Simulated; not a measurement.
# SnNH4Cl (SMILES [NH2][SnH2][Cl]): HF/STO-3G

What is the vertical ionisation energy of SnNH4Cl at HF/STO-3G? 

Program for the calculation: unnamed code.

59 further runs of the same task are left out: 1 that didn't finish, 58 set aside as unsound or not needed.

## 1. The structure to begin with

SnNH4Cl: 7 atoms, total charge 0, spin state singlet. As SMILES, `[NH2][SnH2][Cl]`. The shape is that of a PBE0-D4/def2-TZVP optimisation. This is one conformer, not always the lowest.

Bond lengths: N1–Sn2 2.002 Å, Sn2–Cl3 2.335 Å, N1–H4 1.009 Å, N1–H5 1.009 Å, Sn2–H6 1.700 Å, Sn2–H7 1.700 Å. Angles: N1–Sn2–Cl3 106.6°, N1–Sn2–H6 110.9°, N1–Sn2–H7 110.9°, Cl3–Sn2–H6 105.3°, Cl3–Sn2–H7 105.3°, Sn2–N1–H4 116.4°, Sn2–N1–H5 116.4°, H6–Sn2–H7 117.0°, H4–N1–H5 109.9°.

## 2. The energy at HF/STO-3G

Input file molecule.yaml:

```yaml
basis:
  gaussian:
    orbitals: STO-3G
crystal:
  periodic: [false, false, false]
  atoms:
    - {symbol: N, position_ang: [-0.972800, -0.020100, -0.835200]}
    - {symbol: Sn, position_ang: [0.562300, 0.041400, 0.449100]}
    - {symbol: Cl, position_ang: [0.846400, -2.133500, 1.251000]}
    - {symbol: H, position_ang: [-1.803500, 0.485500, -0.566500]}
    - {symbol: H, position_ang: [-0.756400, 0.165200, -1.803000]}
    - {symbol: H, position_ang: [0.172800, 0.976800, 1.814600]}
    - {symbol: H, position_ang: [2.012400, 0.416800, -0.355700]}
hamiltonian:
  xc: hf
accuracy: high
output: {orbitals: {seedname: orbitals}}
```

Run with:

```sh
dft run molecule.yaml --threads 1 --pin off --max-ram 3480MiB --events-out events.jsonl --progress --plain --runs-dir runs
```

What it wrote:

```text
Warning: RAYON_NUM_THREADS=1 ignored (pool sized by the plan → 1); use --threads N
Functional definition: HF
  name "HF"
  exchange = exact_x
  correlation = 0
871 factors; integrals over basis functions are off by at most 3.9e-9 eV
mean field evaluation 1: about -176166.1749 eV, gradient 1.6e1 eV
mean field evaluation 2: about -176166.2292 eV, gradient 1.6e1 eV
mean field evaluation 4: about -176167.3648 eV, gradient 1.1e0 eV
mean field evaluation 8: about -176167.3687 eV, gradient 1.9e-5 eV
mean field -176167.36874243 eV, -6474.0313907529 hartree, gradient 8.2e-8 eV, S^2 0.000000; 0 other end points of the search recorded, 0 dependent functions left out
reference -176167.36874243 eV, -6474.0313907529 hartree; 39, 39 occupied and 6, 6 virtual orbitals, 871 factors
Total energy: -176167.36874243 eV, -6474.0313907529 hartree
```

Wall time 0.56 s (1 thread of AMD EPYC 9R45 (Zen 5), shared host); peak memory 0.12 GiB.

## 3. The doublet cation

Input file molecule.yaml:

```yaml
crystal:
  periodic: [false, false, false]
  atoms:
    - {symbol: "N", position_ang: [-0.972800, -0.020100, -0.835200]}
    - {symbol: Sn, position_ang: [0.562300, 0.041400, 0.449100]}
    - {symbol: Cl, position_ang: [0.846400, -2.133500, 1.251000]}
    - {symbol: H, position_ang: [-1.803500, 0.485500, -0.566500]}
    - {symbol: H, position_ang: [-0.756400, 0.165200, -1.803000]}
    - {symbol: H, position_ang: [0.172800, 0.976800, 1.814600]}
    - {symbol: H, position_ang: [2.012400, 0.416800, -0.355700]}
basis:
  gaussian:
    orbitals: STO-3G
hamiltonian:
  xc: hf
output: {orbitals: {seedname: orbitals}}
accuracy: high
total_charge: 1
magnetization:
  spin_polarized: true
  initial_magnetization: 1
```

Run with:

```sh
dft run molecule.yaml --threads 1 --pin off --max-ram 3480MiB --events-out events.jsonl --progress --plain --runs-dir runs
```

What it wrote:

```text
Warning: RAYON_NUM_THREADS=1 ignored (pool sized by the plan → 1); use --threads N
[... 4 set-up lines as earlier in the session ...]
870 factors; integrals over basis functions are off by at most 3.9e-9 eV
mean field evaluation 1: about -176159.3861 eV, gradient 1.1e1 eV
mean field evaluation 2: about -176159.4284 eV, gradient 1.1e1 eV
mean field evaluation 4: about -176161.3706 eV, gradient 1.2e0 eV
mean field evaluation 8: about -176161.4170 eV, gradient 7.8e-4 eV
mean field evaluation 16: about -176157.2420 eV, gradient 7.9e0 eV
mean field -176161.41468771 eV, -6473.8125832777 hartree, gradient 1.5e-8 eV, S^2 0.759292; 0 other end points of the search recorded, 0 dependent functions left out
reference -176161.41468771 eV, -6473.8125832777 hartree; 39, 38 occupied and 6, 7 virtual orbitals, 870 factors
Total energy: -176161.41468771 eV, -6473.8125832777 hartree
```

It took 0.82 s on 1 thread of AMD EPYC 9R45 (Zen 5), shared host; peak memory 0.16 GiB.

## 4. Results

At HF/STO-3G:

| quantity | value |
| --- | --- |
| singlet SnNH4Cl: total energy | -6474.03139 Eh |
| singlet SnNH4Cl: HOMO energy | -8.44 eV |
| singlet SnNH4Cl: LUMO energy | 8.55 eV |
| singlet SnNH4Cl: HOMO–LUMO gap | 16.99 eV |
| doublet cation: total energy | -6473.81258 Eh |
| doublet cation: HOMO energy (highest over α and β) | -14.45 eV |
| doublet cation: LUMO energy (lowest over α and β) | -3.67 eV |
| doublet cation: ⟨S²⟩ | 0.759 |
| vertical ionisation energy (to the doublet cation) | 5.954 eV |

**Reading.** Removing an electron at fixed nuclei costs 5.95 eV (574 kJ/mol). The negative HOMO energy of the first species, 8.44 eV, lies 2.49 eV above that difference. In a minimal basis such a difference can be off by several eV, whatever the method. Relativity is left out (singlet SnNH4Cl) although the molecule holds a heavy atom. Relativity is left out (doublet cation) although the molecule holds a heavy atom.
